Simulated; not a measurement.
# Mn3O: what a guessed cell relaxes into, part 2 of 2

The task: take a trial cell of Mn3O to zero force and stress.

DFT PBE, scalar-relativistic, plane waves, PAW. Earlier steps stand in the parts before.

## (4) Changing settings: starting moments, lower_state_search light

Input file input.yaml:

```yaml
crystal:
  lattice:
    - [-2.2188811344, 2.4754440216, 2.2188811344]
    - [2.2188811344, -2.4754440216, 2.2188811344]
    - [2.2188811344, 2.4754440216, -2.2188811344]
  atoms:
    - { symbol: Mn, position: [0.0, 0.5, 0.5], spin: 2.0 }
    - { symbol: Mn, position: [0.5, 0.0, 0.5], spin: -4.0 }
    - { symbol: Mn, position: [0.5, 0.5, 0.0], spin: 1.0 }
    - { symbol: O, position: [0.0, 0.0, 0.0], spin: -2.0 }
basis:
  ecutwfc: 420
kpoints:
  mp_grid: { grid: [14, 14, 14] }
hamiltonian:
  xc: pbe
scf:
  occupations: { method: gaussian, width: 0.1 }
  lower_state_search: light
output:
  forces: true
  eigenvalues: true
  stress: true
magnetization:
  spin_polarized: true
```

Launch:

```
dft run input.yaml --threads 1 --pin off --max-ram 2048MiB --backend cpu --events-out ev --progress --plain --runs-dir out
```

Standard output:

```text
Warning: RAYON_NUM_THREADS=1 ignored (pool sized by the plan → 1); use --threads N
Engine: dft, x86_64-unknown-linux-gnu
Pseudopotentials: kind: paw
Pseudopotential: Mn, paw, valence charge 15, recommended cutoff 420 eV (normal), Mn.paw
Pseudopotential: O, paw, valence charge 6, recommended cutoff 420 eV (normal), O.paw
Functional definition: PBE
  parameter kappa = 0.804
  parameter beta = 0.06672455060314922
  exchange = pbe_x(kappa = kappa, mu = beta*pi^2/3)
  correlation = pbe_c(beta = beta)
Crystal: 4 atoms, lattice volume = 48.751 Å³
Basis set: ecut = 420 eV, 969 PW (Γ), exchange–correlation on 54×54×54 points (8 copies of the dense FFT grid, shifted against one another)
Bands: 36, of which v1, the nominal top of the filled ones, is band 26 counted from 1 (25 counted from 0)
Symmetry: 8 space group operations
Space group: Immm (ITA 71), of the structure as read, at distance tolerance 3.7e-5 Å
Magnetic group: BNS 71.533 (UNI 631), of the structure as read, at distance tolerance 3.7e-5 Å
k-points: 428 of 2744
Non-local potential: Mn, projectors of the file, l = 0: 3, l = 1: 2, l = 2: 3, l = 3: 1
Non-local potential: O, projectors of the file, l = 0: 2, l = 1: 2, l = 2: 1
PAW form: soft (Blöchl's): semilocal exchange-correlation on the pseudo side does not see the compensation charge
PAW one-centre angular grid: Mn, 590 points (default); XC on 64 Gauss nodes
PAW one-centre angular grid: O, 110 points (default); XC on 64 Gauss nodes
Initial density: superposition of atomic densities (chi_scale 0.1, normalization cell, long waves kept (reshape's long-wave potential 0.01 eV rms))
Starting moments: Σ|m| = 9 μB on 4 of 4 sites
Initial wavefunctions: pseudopotential atomic-orbital guess
Functional: x = pbe(κ = 0.804, μ = 0.2195149727645171), c = pbe(β = 0.06672455060314922)
SCF iter   1: F=—  HF=-12256.885831 eV  |F-HF|=—  |Δ(HF+E_count)|=         —  Δρ=1.43e-1 (↑7.24e-2 ↓1.43e-1)  dr2=2.29e1  dr2_m=1.66e0  M=-0.809 μB ∫|m|=7.349 μB  β_m=0.30  ethr=3.10e-3  ⟨swp⟩=4.6  Hψ=99709  notcnv=0  defer=75
Mixer restart at iter 1: flushing history
preconditioner: auto → Kerker (q_TF=auto, 2.749 Å⁻¹)  [metal: Δε(μ)=0.001 eV  Ē_g=6.600 eV  σ=0.100 eV  W_gap=0.00  n_scr=14 (ndim 8)  ℏωp=27.6 eV  f_vac=0.000  D(μ)=5.89/eV (n_scr^D=78)]
spin=Collinear: Kerker preconditioning applied to the charge; magnetization (m = ρ↑ − ρ↓) channel mixes plain (no charge-response kernel on spin).
SCF iter   2: F=—  HF=-12257.297850 eV  |F-HF|=—  |Δ(HF+E_count)|=   4.12e-1  Δρ=9.50e-2 (↑5.15e-2 ↓9.50e-2)  dr2=9.55e0  dr2_m=1.28e0  M=-0.388 μB ∫|m|=7.152 μB  β_m=0.56  ethr=3.10e-3  ⟨swp⟩=3.0  Hψ=59527  notcnv=0  defer=1729
SCF iter   3: F=—  HF=-12258.314348 eV  |F-HF|=—  |Δ(HF+E_count)|=    1.02e0  Δρ=4.53e-2 (↑4.53e-2 ↓2.53e-2)  dr2=8.18e-1  dr2_m=3.91e-1  M=0.575 μB ∫|m|=6.858 μB  β_m=0.78  ethr=3.10e-3  ⟨swp⟩=3.5  Hψ=64828  notcnv=0  defer=1600
SCF iter   4: F=—  HF=-12259.385376 eV  |F-HF|=—  |Δ(HF+E_count)|=    1.07e0  Δρ=3.78e-2 (↑2.39e-2 ↓3.78e-2)  dr2=5.97e-1  dr2_m=2.53e-1  M=1.391 μB ∫|m|=6.961 μB  β_m=0.72  ethr=1.60e-3  ⟨swp⟩=2.9  Hψ=63213  notcnv=0  defer=1539
SCF iter   5: F=—  HF=-12259.402973 eV  |F-HF|=—  |Δ(HF+E_count)|=   1.76e-2  Δρ=1.81e-2 (↑1.10e-2 ↓1.81e-2)  dr2=7.11e-2  dr2_m=7.75e-2  M=1.755 μB ∫|m|=7.112 μB  β_m=0.86  ethr=1.17e-3  ⟨swp⟩=2.8  Hψ=58694  notcnv=0  defer=1539
SCF iter   6: F=—  HF=-12259.795962 eV  |F-HF|=—  |Δ(HF+E_count)|=         —  Δρ=5.32e-2 (↑5.32e-2 ↓4.18e-2)  dr2=7.07e-2  dr2_m=9.89e-1  M=2.951 μB ∫|m|=8.018 μB  β_m=1.00  ethr=1.39e-4  ⟨swp⟩=2.0  Hψ=60168  notcnv=0  defer=1567
Mixer restart at iter 6: flushing history
SCF iter   7: F=—  HF=-12259.631175 eV  |F-HF|=—  |Δ(HF+E_count)|=   1.65e-1  Δρ=1.62e-2 (↑1.62e-2 ↓7.72e-3)  dr2=1.80e-1  dr2_m=2.27e-2  M=2.951 μB ∫|m|=7.846 μB  β_m=0.86  ethr=9.80e-5  ⟨swp⟩=2.6  Hψ=63162  notcnv=1  defer=1569
SCF iter   8: F=—  HF=-12259.663121 eV  |F-HF|=—  |Δ(HF+E_count)|=   3.19e-2  Δρ=2.18e-2 (↑2.18e-2 ↓5.54e-3)  dr2=1.85e-1  dr2_m=4.77e-2  M=3.138 μB ∫|m|=8.053 μB  β_m=0.58  ethr=9.80e-5  ⟨swp⟩=2.9  Hψ=66151  notcnv=0  defer=1705
SCF iter   9: F=—  HF=-12259.607690 eV  |F-HF|=—  |Δ(HF+E_count)|=   5.54e-2  Δρ=4.27e-3 (↑4.27e-3 ↓2.57e-3)  dr2=2.83e-3  dr2_m=4.42e-3  M=3.073 μB ∫|m|=7.968 μB  β_m=0.82  ethr=9.80e-5  ⟨swp⟩=2.2  Hψ=61657  notcnv=0  defer=1728
SCF iter  10: F=—  HF=-12259.607024 eV  |F-HF|=—  |Δ(HF+E_count)|=   6.66e-4  Δρ=2.31e-3 (↑2.00e-3 ↓2.31e-3)  dr2=4.52e-3  dr2_m=5.63e-4  M=3.087 μB ∫|m|=7.950 μB  β_m=0.64  ethr=5.56e-6  ⟨swp⟩=2.0  Hψ=57430  notcnv=0  defer=1724
SCF iter  11: F=—  HF=-12259.606299 eV  |F-HF|=—  |Δ(HF+E_count)|=   7.25e-4  Δρ=6.05e-4 (↑6.05e-4 ↓3.46e-4)  dr2=2.97e-4  dr2_m=2.26e-5  M=3.087 μB ∫|m|=7.962 μB  β_m=0.82  ethr=5.56e-6  ⟨swp⟩=2.0  Hψ=52949  notcnv=0  defer=1724
SCF iter  12: F=—  HF=-12259.606419 eV  |F-HF|=—  |Δ(HF+E_count)|=   1.21e-4  Δρ=1.94e-4 (↑1.94e-4 ↓6.64e-5)  dr2=2.02e-5  dr2_m=3.22e-6  M=3.079 μB ∫|m|=7.961 μB  β_m=0.90  ethr=5.82e-7  ⟨swp⟩=2.0  Hψ=39148  notcnv=0  defer=1724
SCF iter  13: F=—  HF=-12259.606425 eV  |F-HF|=—  |Δ(HF+E_count)|=   5.54e-6  Δρ=1.23e-4 (↑1.23e-4 ↓7.70e-5)  dr2=1.22e-5  dr2_m=1.09e-6  M=3.079 μB ∫|m|=7.962 μB  β_m=0.74  ethr=3.97e-8  ⟨swp⟩=2.0  Hψ=48841  notcnv=0  defer=1724
SCF iter  14: F=—  HF=-12259.606424 eV  |F-HF|=—  |Δ(HF+E_count)|=   7.30e-7  Δρ=6.80e-5 (↑3.07e-5 ↓6.80e-5)  dr2=3.35e-6  dr2_m=3.73e-7  M=3.079 μB ∫|m|=7.962 μB  β_m=0.87  ethr=2.39e-8  ⟨swp⟩=2.2  Hψ=40108  notcnv=0  defer=1724
SCF iter  15: F=—  HF=-12259.606425 eV  |F-HF|=—  |Δ(HF+E_count)|=   4.60e-7  Δρ=1.76e-5 (↑6.38e-6 ↓1.76e-5)  dr2=1.63e-7  dr2_m=3.77e-8  M=3.079 μB ∫|m|=7.963 μB  β_m=0.94  ethr=6.58e-9  ⟨swp⟩=2.0  Hψ=38553  notcnv=0  defer=1724
SCF iter  16: F=—  HF=-12259.606425 eV  |F-HF|=—  |Δ(HF+E_count)|=   3.35e-8  Δρ=3.42e-6 (↑3.42e-6 ↓1.53e-6)  dr2=8.83e-9  dr2_m=5.34e-10  M=3.079 μB ∫|m|=7.963 μB  β_m=0.97  ethr=3.19e-10  ⟨swp⟩=2.1  Hψ=40464  notcnv=0  defer=1724
SCF iter  17: F=-12259.606425 eV  HF=-12259.606425 eV  |F-HF|=1.16e-8  |Δ(HF+E_count)|=   2.32e-9  Δρ=2.82e-6 (↑2.82e-6 ↓2.03e-6)  dr2=1.25e-8  dr2_m=1.55e-10  M=3.079 μB ∫|m|=7.963 μB  ethr=1.73e-11  ⟨swp⟩=7.5  Hψ=113639  notcnv=0
SCF 1 converged in 17 iterations: F = -12259.606425 eV  dr2 = 1.25e-8
SCF converged after 17 iterations
Magnetization: 3.0792 μB (27.0396 up, 23.9604 down)
Absolute magnetization: 7.9699 μB (∫|ρ↑−ρ↓|, with the PAW one-centre terms)
Spin contamination: 1.8519 ħ² per cell (⟨S²⟩ above its minimum at these occupations)
Per-site moments (μB) at R_I (Å): [(2.4221815972519223, 0.9152884679400002), (-2.117223838553466, 0.9152884679400002), (2.4221816744610987, 0.9152884679400002), (0.07400982394619332, 0.9152884679400002)]
Free energy (F): -12259.606425 eV
Harris-Foulkes:  -12259.606425 eV  (|F-HF|=1.16e-8)
Internal energy: -12259.584315 eV  (E = F + TS)
E sigma→0 (E₀):  -12259.595370 eV
Entropy (-TS):   -0.022110 eV (-5.527 meV/atom)
Fermi energy:    14.695346 eV
--- Per-component energies (eV) ---
  E_band       = -705.087491
  E_kinetic    = 1090.539000
  E_local      = -6143.286650  (includes V_loc(G=0)·N_el)
  E_nonlocal   = 783.088917
  E_hartree    = 2517.260625
  E_xc         = -413.019738
  E_vxc        = -528.280037  (∫ρ·V_xc dr)
  E_paw        = -4063.681205  (= ΣΔE_a)
  E_vpaw       = -941.671215  (= ΣTr[D̂ρ^β])
  E_aug_tail   = 0.002283  (compensation charges beyond the density's cutoff)
  E_ewald      = -6030.487547
  E_smearing   = -0.022110  (= −TS)
  E_closure    = 0.000000  (closes the sum)
  Σ components = -12259.606425   (vs F -12259.606425, Δ=0.00e0)
--- Forces (eV/Å), atoms counted from 1 ---
  atom   1  Mn     0.00000000     0.00000000    -0.00000000
  atom   2  Mn     0.00000000     0.00000000     0.00000000
  atom   3  Mn     0.00000000     0.00000000     0.00000000
  atom   4  O      0.00000000     0.00000000    -0.00000000
  max |Σ_I F_I| component: 2.47e-29 eV/Å
--- Stress (GPa, compression-positive) ---
       -0.015220       0.000000       0.000000
        0.000000       0.029932       0.000000
        0.000000       0.000000      -0.015321
  P = ⅓ Tr σ = -0.0002 GPa (-0.002 kbar)
--- Band table (eV; the first three rows and the last of 856) ---
  k-point 0 ↑: bands = ["-65.9377", "-65.8762", "-63.5437", "-34.8710", "-34.8710", "-34.7843", "-34.6884", "-34.6884", "-34.4028", "-32.3049", "-32.3049", "-32.2564", "-4.5015", "8.8674", "10.2104", "10.2104", "10.2450", "10.3788", "10.3788", "10.3908", "11.0361", "11.0930", "13.5783", "13.5912", "13.5912", "13.8051", "14.2040", "15.8352", "15.9122", "15.9122", "16.2940", "17.1936", "19.9535", "21.0437", "21.0437", "25.6109"]
  k-point 1 ↑: bands = ["-65.9368", "-65.8769", "-63.5439", "-34.8710", "-34.8709", "-34.7796", "-34.6885", "-34.6829", "-34.4077", "-32.3114", "-32.3050", "-32.2566", "-4.4910", "8.8245", "9.9492", "10.0657", "10.2234", "10.3653", "10.5874", "10.7207", "11.0681", "11.1352", "13.5538", "13.5692", "13.5719", "13.8593", "14.2362", "15.8440", "15.8666", "15.9136", "16.2625", "17.0285", "19.8993", "20.9355", "20.9524", "25.2714"]
  k-point 2 ↑: bands = ["-65.9343", "-65.8789", "-63.5444", "-34.8713", "-34.8709", "-34.7658", "-34.6887", "-34.6675", "-34.4221", "-32.3299", "-32.3052", "-32.2569", "-4.4615", "8.6764", "9.6915", "9.9692", "10.0960", "10.4895", "10.9218", "11.0181", "11.2069", "11.2748", "13.4523", "13.5129", "13.5283", "13.9296", "14.3812", "15.6520", "15.9177", "15.9416", "16.1754", "16.6707", "19.3587", "20.6642", "21.1622", "24.8492"]
  k-point 427 ↓: bands = ["-65.9899", "-63.1086", "-63.0538", "-34.9165", "-34.8005", "-34.8005", "-32.0076", "-32.0075", "-31.9906", "-31.8468", "-31.8468", "-31.5615", "-4.1935", "9.4382", "9.4555", "9.4555", "10.7699", "10.8429", "11.3566", "12.0602", "12.0602", "12.7648", "13.8504", "15.3639", "15.3639", "16.1025", "16.1304", "16.1847", "16.4704", "16.8432", "16.8432", "17.2765", "17.9218", "17.9218", "19.7808", "20.8485"]
```

Run time: 2.4 min. Hardware: 1 thread of Intel Xeon Platinum 8488C (Sapphire Rapids), shared host; peak memory 1.3 GiB.

```tsv
run	ending	energy change	pressure (GPa)	gap (eV)	abs. moment (μB)	force (eV/Å)	cycles	time
step 3	converged	0	0.0	0.00	7.97	0.00	-	7 min
variant	converged	0.0 meV/atom	0.0	0.00	7.97	0.00	17	2.4 min
```


## (5) Summary of results

What follows sums up all 2 parts.

| quantity | value |
| --- | --- |
| symmetry at the end (tolerance 0.05 Å) | space group I4/mmm (No. 139) |
| conventional cell | a = 4.438 Å, b = 4.438 Å, c = 4.951 Å, α = 90.00°, β = 90.00°, γ = 90.00° |
| volume | 12.19 Å³/atom |
| energy over the elements (uncorrected; H, N, O, F and Cl as molecules) | +0.49 eV/atom |
| gap on the mesh | none (metal) |
| total moment | 3.08 μB/cell |

**Reading.** The symmetry goes from space group Im-3m (No. 229) to space group I4/mmm (No. 139), at nearly the size of the first guess. The formation energy is positive, so the separate elements lie lower. No finished test with a distortion of lower symmetry is shown, so the end may be a saddle point. Other magnetic orders were not searched.
